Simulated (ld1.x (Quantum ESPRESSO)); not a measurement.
# Pseudopotential generation for Ni: ultrasoft, LDA (PW92)

Aim: build the potential from the settings below, then test how well it stands in for the atom: other configurations, scattering, ghost states and the plane-wave cutoff that it needs.

Method: ld1.x (Quantum ESPRESSO) 7.5, LDA (PW92), scalar-relativistic.

## Step 1: Starting point

Typed settings, in words:

| Quantity | Value |
| --- | --- |
| element | nickel (Ni, Z = 28) |
| type | ultrasoft |
| frozen core | [Ne] |
| valence charge | 18 |
| reference configuration | 3s2 3p6 3d8 4s2 4p0 |
| partial waves | 3s (bound): rcut 1.05, rcutus 1.20 bohr; 4s (bound): rcut 1.05, rcutus 1.20 bohr; 3p (bound): rcut 1.20, rcutus 1.65 bohr; 4p (bound, empty): rcut 1.20, rcutus 1.65 bohr; 3d (bound): rcut 0.80, rcutus 0.90 bohr; 3d channel at -0.3 Ry: rcut 0.80, rcutus 0.90 bohr |
| local potential | all-electron potential smoothed inside 0.70 bohr (lloc = -1) |
| core correction | not asked for |
| augmentation charge | PSQ, inside the norm-conserving radii |

An earlier all-electron run gives the scale for the radii.

All-electron outer shells of the reference configuration (LDA (PW92), scalar-relativistic, ld1.x):

| shell | level (eV) | outermost node (bohr) | outermost maximum (bohr) |
| --- | --- | --- | --- |
| 2s | -979.83 | 0.07 | 0.21 |
| 2p | -844.15 | – | 0.16 |
| 3s | -110.50 | 0.30 | 0.64 |
| 3p | -71.26 | 0.27 | 0.65 |
| 3d | -9.14 | – | 0.63 |
| 4s | -5.86 | 0.92 | 2.21 |
| 4p | -1.34 | 1.00 | 3.14 |

## Step 2: Generating the potential

The input, Ni.in:

```
 &input
   title='Ni', zed=28., rel=1, dft='PW', iswitch=3,
   config='[Ar] 3d8 4s2 4p0',
   nld=3, rlderiv=1.80, eminld=-10.0, emaxld=5.0, deld=0.04
 /
 &inputp
   pseudotype=3, tm=.true., lloc=-1, rcloc=0.70,
   nlcc=.false.,
   which_augfun='PSQ', rmatch_augfun_nc=.true.,
   file_pseudopw='Ni.UPF', file_wfcaegen='ae.wfc', file_wfcncgen='nc.wfc', file_beta='beta', file_chi='chi', file_wfcusgen='us.wfc'
 /
6
3S  1  0   2.00   0.00  1.05  1.20  0.0
4S  2  0   2.00   0.00  1.05  1.20  0.0
3P  2  1   6.00   0.00  1.20  1.65  0.0
4P  3  1   0.00   0.00  1.20  1.65  0.0
3D  3  2   8.00   0.00  0.80  0.90  0.0
3D  3  2   0.00  -0.30  0.80  0.90  0.0
 &test
   configts(1)='3s2 3p6 3d8 4s2 4p0'
 /
```

Command:

```bash
$ ld1.x < Ni.in > Ni.out
```

What the program wrote to Ni.out (without the banner and most projector matrices):

```text
     Program LD1 v.7.5
     --------------------------- All-electron run ----------------------------

     Ni
     scalar relativistic calculation

     atomic number is 28.00
     dft =PW   lsd =0 sic =0 latt =0  beta=0.20 tr2=1.0E-14
     Exchange-correlation= PW
                           (   1   4   0   0   0   0   0)
     mesh =1195 r(mesh) =  98.77016 a.u. xmin = -7.00 dx = 0.01250
     1 Ry =  13.60569312 eV, c = 137.03599908

     n l     nl                  e(Ry)          e(Ha)          e(eV)
     1 0     1S 1( 2.00)      -602.3299      -301.1649     -8195.1153
     2 0     2S 1( 2.00)       -72.0161       -36.0081      -979.8293
     2 1     2P 1( 6.00)       -62.0442       -31.0221      -844.1544
     3 0     3S 1( 2.00)        -8.1217        -4.0608      -110.5009
     3 1     3P 1( 6.00)        -5.2375        -2.6187       -71.2598
     3 2     3D 1( 8.00)        -0.6718        -0.3359        -9.1403
     4 0     4S 1( 2.00)        -0.4307        -0.2153        -5.8596
     4 1     4P 1( 0.00)        -0.0983        -0.0492        -1.3374

     final scf error:  6.5E-15 reached in  34 iterations

     Etot =   -3036.119779 Ry,   -1518.059890 Ha,  -41308.514003 eV

     Ekin =    3076.951429 Ry,    1538.475714 Ha,   41864.056897 eV
     Encl =   -7292.255387 Ry,   -3646.127694 Ha,  -99216.188971 eV
     Eh   =    1300.594402 Ry,     650.297201 Ha,   17695.488315 eV
     Exc  =    -121.410223 Ry,     -60.705112 Ha,   -1651.870243 eV

     normalization and overlap integrals

     s(1S/1S) =  1.000000  <r> =   0.0542  <r2> =    0.0039  r(max) =   0.0353
     s(2S/2S) =  1.000000  <r> =   0.2454  <r2> =    0.0711  r(max) =   0.2055
     s(2P/2P) =  1.000000  <r> =   0.2155  <r2> =    0.0570  r(max) =   0.1641
     s(3S/3S) =  1.000000  <r> =   0.7415  <r2> =    0.6357  r(max) =   0.6410
     s(3P/3P) =  1.000000  <r> =   0.7794  <r2> =    0.7184  r(max) =   0.6491
     s(3D/3D) =  1.000000  <r> =   1.0110  <r2> =    1.3883  r(max) =   0.6252
     s(4S/4S) =  1.000000  <r> =   2.7829  <r2> =    9.0566  r(max) =   2.2096
     s(4P/4P) =  1.000000  <r> =   4.2187  <r2> =   21.6092  r(max) =   3.1355

     ------------------------ End of All-electron run ------------------------

     --------------------- Generating US pseudopotential ---------------------

      Generating local potential from pseudized AE potential:
      Matching radius rcloc =   0.7000

      Local pseudo, rcloc= 0.700 Estimated cut-off energy=    50.22 Ry
      Wfc-us  3S rcutus= 1.213  Estimated cut-off energy=    36.66 Ry
      Wfc-us  4S rcutus= 1.213  Estimated cut-off energy=    74.58 Ry
      Wfc-us  3P rcutus= 1.637  Estimated cut-off energy=    32.60 Ry
      Wfc-us  4P rcutus= 1.637  Estimated cut-off energy=    61.85 Ry
      Wfc-us  3D rcutus= 0.898  Estimated cut-off energy=   140.44 Ry
      Wfc-us  3D rcutus= 0.898  Estimated cut-off energy=   141.73 Ry

     Q pseudized with Bessel functions
     Expected ecutrho=     617.4277 due to l1=  2   l2=  2

     ------------------- End of pseudopotential generation -------------------

     [... the all-electron block is printed once more ...]


     Computing logarithmic derivative in   1.79780
     Computing logarithmic derivative in   1.79780
     Computing the partial wave expansion
     R is outside the sphere for l=    0 j= 0.00
     R is outside the sphere for l=    0 j= 0.00
     R is outside the sphere for l=    1 j= 0.00
     R is outside the sphere for l=    1 j= 0.00
     R is outside the sphere for l=    2 j= 0.00
     R is outside the sphere for l=    2 j= 0.00

     ---------------------- Testing the pseudopotential ----------------------

     Ni
     scalar relativistic calculation

     atomic number is 28.00   valence charge is 18.00
     dft =PW   lsd =0 sic =0 latt =0  beta=0.20 tr2=1.0E-14
     mesh =1195 r(mesh) =  98.77016 xmin = -7.00 dx = 0.01250

     n l     nl             e AE (Ry)        e PS (Ry)    De AE-PS (Ry)
     1 0     3S   1( 2.00)       -8.12167       -8.12160       -0.00007
     2 1     3P   1( 6.00)       -5.23750       -5.23744       -0.00006
     3 2     3D   1( 8.00)       -0.67180       -0.67175       -0.00005
     2 0     4S   1( 2.00)       -0.43067       -0.43066       -0.00001
     3 1     4P   1( 0.00)       -0.09830       -0.09835        0.00005

     eps = 5.6E-16  iter =  6

     Etot =   -3036.119779 Ry,   -1518.059890 Ha,  -41308.514003 eV
     Etotps =  -343.472687 Ry,    -171.736343 Ha,   -4673.183974 eV

     Ekin =     116.452497 Ry,      58.226248 Ha,    1584.416936 eV
     Encl =    -855.227690 Ry,    -427.613845 Ha,  -11635.965501 eV
     Ehrt =     299.891994 Ry,     149.945997 Ha,    4080.238440 eV
     Ecxc =     -32.630664 Ry,     -16.315332 Ha,    -443.962803 eV
     Epseu=     128.041177 Ry,      64.020588 Ha,    1742.088955 eV

     ---------------------- End of pseudopotential test ----------------------
```

Wall time 1.5 s (1 thread of Neoverse-V2, shared host). (Generation and the later configuration tests together.)

All-electron and pseudo partial waves u(r) = r·R(r), from the program's wave files:

| r (bohr) | 4s AE | 4s PS | 3s AE | 3s PS |
| --- | --- | --- | --- | --- |
| 0.082 | 0.0372 | -0.1705 | -0.1462 | 0.3185 |
| 0.165 | 0.1697 | -0.3235 | -0.6939 | 0.6210 |
| 0.248 | 0.0833 | -0.4401 | -0.3794 | 0.8857 |
| 0.330 | -0.0708 | -0.5088 | 0.2202 | 1.0959 |
| 0.413 | -0.1991 | -0.5277 | 0.7558 | 1.2472 |
| 0.495 | -0.2669 | -0.4997 | 1.0998 | 1.3322 |
| 0.578 | -0.2773 | -0.4330 | 1.2654 | 1.3548 |
| 0.660 | -0.2435 | -0.3412 | 1.2937 | 1.3212 |
| 0.742 | -0.1807 | -0.2360 | 1.2353 | 1.2428 |
| 0.825 | -0.1004 | -0.1267 | 1.1270 | 1.1310 |
| 0.908 | -0.0126 | -0.0221 | 0.9968 | 1.0008 |
| 0.990 | 0.0751 | 0.0731 | 0.8639 | 0.8669 |
| 1.072 | 0.1595 | 0.1595 | 0.7369 | 0.7382 |
| 1.155 | 0.2392 | 0.2392 | 0.6197 | 0.6198 |
| 1.238 | 0.3115 | 0.3115 | 0.5161 | 0.5161 |
| 1.320 | 0.3752 | 0.3752 | 0.4275 | 0.4275 |
| 1.402 | 0.4311 | 0.4311 | 0.3521 | 0.3521 |
| 1.485 | 0.4798 | 0.4798 | 0.2878 | 0.2878 |
| 1.568 | 0.5211 | 0.5211 | 0.2344 | 0.2344 |
| 1.650 | 0.5550 | 0.5550 | 0.1906 | 0.1906 |
| 1.733 | 0.5830 | 0.5830 | 0.1542 | 0.1542 |
| 1.815 | 0.6050 | 0.6050 | 0.1248 | 0.1248 |
| 1.898 | 0.6220 | 0.6220 | 0.1005 | 0.1005 |
| 1.980 | 0.6342 | 0.6342 | 0.0810 | 0.0810 |
| 2.062 | 0.6423 | 0.6423 | 0.0653 | 0.0653 |
| 2.145 | 0.6468 | 0.6468 | 0.0523 | 0.0523 |

## Step 3: Testing the new file in other configurations

The input, Ni.test.in:

```
 &input
   title='Ni', zed=28., rel=1, dft='PW', iswitch=2,
   config='[Ar] 3d8 4s2 4p0'
 /
 &test
   file_pseudo='Ni.UPF', nconf=10,
   configts(1)='3s2 3p6 3d8 4s2 4p0',
   configts(2)='3s2 3p6 3d8 4s1 4p0',
   configts(3)='3s2 3p6 3d8 4s0 4p0',
   configts(4)='3s2 3p6 3d7 4s0 4p0',
   configts(5)='3s2 3p6 3d9 4s0 4p0',
   configts(6)='3s2 3p5 3d8 4s2 4p0',
   configts(7)='3s2 3p6 3d8.5 4s1.5 4p0',
   configts(8)='3s2 3p6 3d9 4s1 4p0',
   configts(9)='3s2 3p6 3d8 4s2 4p0', lsdts(9)=1,
   configts(10)='3s2 3p6 3d8 4s1 4p0', lsdts(10)=1
 /
```

Command:

```bash
$ ld1.x < Ni.test.in > Ni.test.out
```

Ni.test.out, the pseudopotential blocks, each with the warnings that came before it:

```text
     ---------------------- Testing the pseudopotential ----------------------

     Ni
     scalar relativistic calculation

     atomic number is 28.00   valence charge is 18.00
     dft =PW   lsd =0 sic =0 latt =0  beta=0.20 tr2=1.0E-14
     mesh =1195 r(mesh) =  98.77016 xmin = -7.00 dx = 0.01250

     n l     nl             e AE (Ry)        e PS (Ry)    De AE-PS (Ry)
     1 0     3S   1( 2.00)       -8.12167       -8.12160       -0.00007
     2 1     3P   1( 6.00)       -5.23750       -5.23744       -0.00006
     3 2     3D   1( 8.00)       -0.67180       -0.67175       -0.00005
     2 0     4S   1( 2.00)       -0.43067       -0.43066       -0.00001
     3 1     4P   1( 0.00)       -0.09830       -0.09835        0.00005

     eps = 5.5E-16  iter =  6

     Etot =   -3036.119779 Ry,   -1518.059890 Ha,  -41308.514003 eV
     Etotps =  -343.472687 Ry,    -171.736343 Ha,   -4673.183974 eV

     Ekin =     116.452497 Ry,      58.226248 Ha,    1584.416936 eV
     Encl =    -855.227690 Ry,    -427.613845 Ha,  -11635.965501 eV
     Ehrt =     299.891994 Ry,     149.945997 Ha,    4080.238440 eV
     Ecxc =     -32.630664 Ry,     -16.315332 Ha,    -443.962803 eV
     Epseu=     128.041177 Ry,      64.020588 Ha,    1742.088955 eV

     ---------------------- End of pseudopotential test ----------------------

     ---------------------- Testing the pseudopotential ----------------------

     Ni
     [...]
     n l     nl             e AE (Ry)        e PS (Ry)    De AE-PS (Ry)
     1 0     3S   1( 2.00)       -8.79713       -8.79330       -0.00383
     2 1     3P   1( 6.00)       -5.91373       -5.91000       -0.00374
     3 2     3D   1( 8.00)       -1.34235       -1.34010       -0.00225
     2 0     4S   1( 1.00)       -0.99266       -0.99302        0.00036
     3 1     4P   1( 0.00)       -0.57281       -0.64794        0.07514  !

     eps = 5.8E-16  iter = 14

     Etot =   -3035.414623 Ry,   -1517.707312 Ha,  -41298.919866 eV
     Etotps =  -342.767290 Ry,    -171.383645 Ha,   -4663.586558 eV
     dEtot_ae =       0.705156 Ry
     dEtot_ps =       0.705397 Ry,   Delta E=      -0.000241 Ry

     [...]
     ---------------------- End of pseudopotential test ----------------------

     Warning: n=3, l=1 expected 1 nodes, found 2
     ---------------------- Testing the pseudopotential ----------------------

     Ni
     [...]
     n l     nl             e AE (Ry)        e PS (Ry)    De AE-PS (Ry)
     1 0     3S   1( 2.00)       -9.57527       -9.56718       -0.00809  !
     2 1     3P   1( 6.00)       -6.69241       -6.68440       -0.00801  !
     3 2     3D   1( 8.00)       -2.11016       -2.10541       -0.00476
     2 0     4S   1( 0.00)       -1.60490       -1.60578        0.00088
     3 1     4P   1( 0.00)       -1.10631       -1.43820        0.33189  !

     eps = 4.0E-15  iter = 10

     Etot =   -3034.117141 Ry,   -1517.058571 Ha,  -41281.266723 eV
     Etotps =  -341.469094 Ry,    -170.734547 Ha,   -4645.923709 eV
     dEtot_ae =       2.002638 Ry
     dEtot_ps =       2.003593 Ry,   Delta E=      -0.000954 Ry

     [...]
     ---------------------- End of pseudopotential test ----------------------

     BEWARE! Errors in PS-KS equations
     Warning: n=1, l=0 expected 0 nodes, found 1
     Warning: n=2, l=0 expected 1 nodes, found 3
     Warning: n=2, l=1 expected 0 nodes, found 1
     ---------------------- Testing the pseudopotential ----------------------

     Ni
     [...]
     n l     nl             e AE (Ry)        e PS (Ry)    De AE-PS (Ry)
     1 0     3S   1( 2.00)      -11.03059      -11.72552        0.69492  !
     2 1     3P   1( 6.00)       -8.13176       -2.65322       -5.47854  !
     3 2     3D   1( 7.00)       -3.48316       -0.02624       -3.45693  !
     2 0     4S   1( 0.00)       -2.46586       -2.46586        0.00000
     3 1     4P   1( 0.00)       -1.86613       -1.86613        0.00000

     eps = 7.6E-15  iter = 36

     Etot =   -3031.338647 Ry,   -1515.669324 Ha,  -41243.463385 eV
     Etotps =   -39.553983 Ry,     -19.776992 Ha,    -538.159358 eV
     dEtot_ae =       4.781132 Ry
     dEtot_ps =     303.918704 Ry,   Delta E=    -299.137571 Ry

     [...]
     ---------------------- End of pseudopotential test ----------------------

     ---------------------- Testing the pseudopotential ----------------------

     Ni
     [...]
     n l     nl             e AE (Ry)        e PS (Ry)    De AE-PS (Ry)
     1 0     3S   1( 2.00)       -8.36898       -8.35553       -0.01345  !
     2 1     3P   1( 6.00)       -5.49628       -5.48239       -0.01389  !
     3 2     3D   1( 9.00)       -0.97750       -0.97226       -0.00524  !
     2 0     4S   1( 0.00)       -0.86615       -0.86985        0.00370
     3 1     4P   1( 0.00)       -0.48136       -0.48136        0.00000

     eps = 7.7E-15  iter = 14

     Etot =   -3035.638529 Ry,   -1517.819264 Ha,  -41301.966253 eV
     Etotps =  -342.984222 Ry,    -171.492111 Ha,   -4666.538073 eV
     dEtot_ae =       0.481251 Ry
     dEtot_ps =       0.488465 Ry,   Delta E=      -0.007214 Ry

     [...]
     ---------------------- End of pseudopotential test ----------------------
```

6 tests gave no usable energy difference (3s2 3p6 3d7 4s0 4p0; 3s2 3p5 3d8 4s2 4p0; 3s2 3p6 3d8.5 4s1.5 4p0; 3s2 3p6 3d9 4s1 4p0); the test run stopped with "negative rho".

Excitation and ionisation energies from 3s2 3p6 3d8 4s2 4p0, with the error of the potential. A star marks tests that logged a warning.

```tsv
valence configuration	charge	ΔE all-electron (eV)	error AE − PS (meV)
3s2 3p6 3d8 4s1 4p0	+1	9.594	-3.3
3s2 3p6 3d8 4s0 4p0 *	+2	27.247	-13
3s2 3p6 3d9 4s0 4p0	+1	6.548	-98
```

## Step 4: Scattering by logarithmic derivatives

Taken from the files of the generation run. The phase is arctan(r·u′/u) with u = r·R, unwrapped, with energies in Ry. A pole is an energy at which the radial function vanishes at the test radius. The pseudo phase is shifted by a multiple of π to meet the all-electron one at the reference energy. Levels narrower than the energy grid can be missing from the poles. Left out: p, where the overlap operator is not positive , so their phases aren't trusted. The last column is the largest difference on the grid between −1 and +1 Ry.

```tsv
channel	radius (bohr)	reference (Ry)	poles AE	poles PS	window around the reference with phases within 0.05 rad (Ry)	largest difference near zero (rad)
s	1.80	-0.43	-8.03	-8.03	the whole range	0.000
d	1.80	-0.67	-0.17	-0.17	the whole range	0.000
```

Phases (rad) along the scan:

| E (Ry) | s AE | s PS | d AE | d PS |
| --- | --- | --- | --- | --- |
| -10.00 | 1.363 | 1.363 | 1.397 | 1.397 |
| -9.52 | 1.350 | 1.350 | 1.393 | 1.393 |
| -9.04 | 1.327 | 1.327 | 1.388 | 1.388 |
| -8.56 | 1.259 | 1.259 | 1.383 | 1.383 |
| -8.08 | -1.489 | -1.488 | 1.378 | 1.378 |
| -7.60 | -1.726 | -1.726 | 1.372 | 1.372 |
| -7.12 | -1.762 | -1.762 | 1.365 | 1.365 |
| -6.64 | -1.783 | -1.783 | 1.358 | 1.358 |
| -6.16 | -1.799 | -1.799 | 1.350 | 1.350 |
| -5.68 | -1.815 | -1.815 | 1.341 | 1.341 |
| -5.20 | -1.831 | -1.831 | 1.330 | 1.330 |
| -4.72 | -1.849 | -1.849 | 1.318 | 1.318 |
| -4.24 | -1.870 | -1.870 | 1.303 | 1.303 |
| -3.76 | -1.894 | -1.894 | 1.285 | 1.284 |
| -3.28 | -1.924 | -1.924 | 1.261 | 1.261 |
| -2.80 | -1.960 | -1.960 | 1.229 | 1.229 |
| -2.32 | -2.007 | -2.007 | 1.182 | 1.181 |
| -1.84 | -2.070 | -2.070 | 1.097 | 1.097 |
| -1.36 | -2.159 | -2.159 | 0.884 | 0.883 |
| -0.88 | -2.291 | -2.291 | -0.227 | -0.227 |
| -0.40 | -2.499 | -2.499 | -1.428 | -1.428 |
| 0.08 | -2.837 | -2.837 | -1.664 | -1.664 |
| 0.56 | -3.311 | -3.311 | -1.769 | -1.770 |
| 1.04 | -3.766 | -3.766 | -1.845 | -1.846 |
| 1.52 | -4.076 | -4.077 | -1.918 | -1.919 |
| 2.00 | -4.268 | -4.269 | -2.002 | -2.004 |
| 2.48 | -4.391 | -4.392 | -2.115 | -2.118 |
| 2.96 | -4.475 | -4.476 | -2.283 | -2.288 |
| 3.44 | -4.536 | -4.537 | -2.558 | -2.569 |
| 3.92 | -4.582 | -4.583 | -3.007 | -3.026 |
| 4.40 | -4.619 | -4.620 | -3.549 | -3.570 |
| 4.88 | -4.649 | -4.651 | -3.957 | -3.973 |

## Step 5: Cutoff and ghost test in a Bessel basis

This step uses the generator's waves and projectors in a separate script. Basis: spherical Bessel functions vanishing at 20 bohr, q² up to the cutoff; potential fixed at the reference.

No cutoffs are read. The overlap operator is not positive in p (lowest eigenvalue -2.060), so the test is not defined there. The ghost test is not conclusive.

## Step 6: Summary of results

| quantity | value |
| --- | --- |
| cutoffs | not determined |
| bound ghosts | not determined |
| largest test error (AE − PS) | -98 meV, for 3s2 3p6 3d9 4s0 4p0 (6 tests unsolved) |
| largest phase difference near zero energy, channels read | 0.000 rad |
| lowest eigenvalue of the overlap (Bessel basis) | -2.060 (p) |
| density cutoff estimated by the generator | 617 Ry |

**Reading.** The overlap operator is not positive definite in p, so a plane-wave run would break down once the basis is large enough. The worst unpolarised test, 3s2 3p6 3d9 4s0 4p0, is off by 98 meV on 6.5 eV; by total energies transferability rates as fair where solved. The test run broke off, so later configurations gave nothing; the verdict rests on few tests. No cutoffs are read. Ghosts could not be judged. Near zero energy the phases of the channels with partial waves that could be evaluated agree within 0.001 rad. All of this concerns the isolated atom, not yet a solid.
